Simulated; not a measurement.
# Sc16C: the cost of one run

Program: an electronic-structure code. Level of theory: DFT LDA, scalar-relativistic, plane waves, PAW. These are calculated values, not measurements.

2 further runs of the same task are left out: 2 set aside as unsound or not needed.

## Step 1: The structure to begin with

It takes space group P6_3/mmc (No. 194, hexagonal). The conventional cell has a = 3.309 Å, b = 3.309 Å, c = 5.268 Å, α = 90.00°, β = 90.00°, γ = 120.00°. Sc (site symmetry -6m2) is surrounded by 12 Sc at 3.25 to 3.31 Å.

Coordinates:

```xyz
2
Lattice="3.3088 0.0000 0.0000 -1.6544 2.8655 0.0000 0.0000 0.0000 5.2680" Properties=species:S:1:pos:R:3 pbc="T T T"
Sc    0.0000    1.9103    1.3170
Sc    1.6544    0.9552    3.9510
```

Source of the structure: the Crystallography Open Database.

## Step 9: The grid

Atoms count from 1 in the order of the input.

C is moved over the surface cell; relaxed at each place: the height of the adsorbate's atoms; substrate rigid; the origin of the map has the adsorbate above Sc13.

First coordinate, position of C17 along the first surface vector, from above Sc13: 6 values from 0.000 to 0.833, periodic. Second coordinate, position of C17 along the second surface vector, from above Sc13: 6 values from 0.000 to 0.833, periodic.

Relaxed at each point: the height of the adsorbate's atoms; substrate rigid. Points are written as (first, second).

The two vectors of the plane (Å): (3.230, 0.000, 0.000); (-1.615, 2.797, 0.000).

(The set-up runs are not shown.)

## Step 10: Grid point (0/6, 0/6) of the map's two axes

The input, input.yaml:

```yaml
crystal:
  lattice:
    - [6.4591689165, 0.0, 0.0]
    - [-3.2295844583, 5.5938043691, 0.0]
    - [0.0, 0.0, 22.9154736157]
  atoms:
    - { symbol: Sc, position: [0.3333333333, 0.1666666667, 0.1745545419] }
    - { symbol: Sc, position: [0.3333333333, 0.6666666667, 0.1745545419] }
    - { symbol: Sc, position: [0.8333333333, 0.1666666667, 0.1745545419] }
    - { symbol: Sc, position: [0.8333333333, 0.6666666667, 0.1745545419] }
    - { symbol: Sc, position: [0.1666666667, 0.3333333333, 0.2833228634] }
    - { symbol: Sc, position: [0.1666666667, 0.8333333333, 0.2833228634] }
    - { symbol: Sc, position: [0.6666666667, 0.3333333333, 0.2833228634] }
    - { symbol: Sc, position: [0.6666666667, 0.8333333333, 0.2833228634] }
    - { symbol: Sc, position: [0.3333333333, 0.1666666667, 0.3924187812] }
    - { symbol: Sc, position: [0.3333333333, 0.6666666667, 0.3924187812] }
    - { symbol: Sc, position: [0.8333333333, 0.1666666667, 0.3924187812] }
    - { symbol: Sc, position: [0.8333333333, 0.6666666667, 0.3924187812] }
    - { symbol: Sc, position: [0.1666666667, 0.3333333333, 0.498155692] }
    - { symbol: Sc, position: [0.1666666667, 0.8333333333, 0.498155692] }
    - { symbol: Sc, position: [0.6666666667, 0.3333333333, 0.498155692] }
    - { symbol: Sc, position: [0.6666666667, 0.8333333333, 0.498155692] }
    - { symbol: C, position: [0.1666666667, 0.3333333333, 0.6055067352] }
basis:
  ecutwfc: 420
kpoints:
  mp_grid: { grid: [6, 6, 1] }
hamiltonian:
  xc: lda
scf:
  occupations: { method: gaussian, width: 0.1 }
output:
  forces: true
  eigenvalues: true
relax:
  adjacent_minimum: "off"
  f_tol: 0.025
  max_steps: 16
  constraints:
    - { sites: [0, 1, 2, 3, 4, 5, 6, 7, 8, 9, 10, 11, 12, 13, 14, 15] }
    - { sites: [16], fix: xy }
efield:
  axis: 3
  dipole_correction: true
  ramp_width: 0.04
```

Started as:

```console
dft run input.yaml --threads 4 --pin off --max-ram 12288MiB --backend cpu --events-out ev --progress --plain --runs-dir out
```

**Question.** How long does this run take on 4 threads of Arm Neoverse N1, shared host, and how much memory does it need?

About 2.6 min, with a peak of 2 GiB.
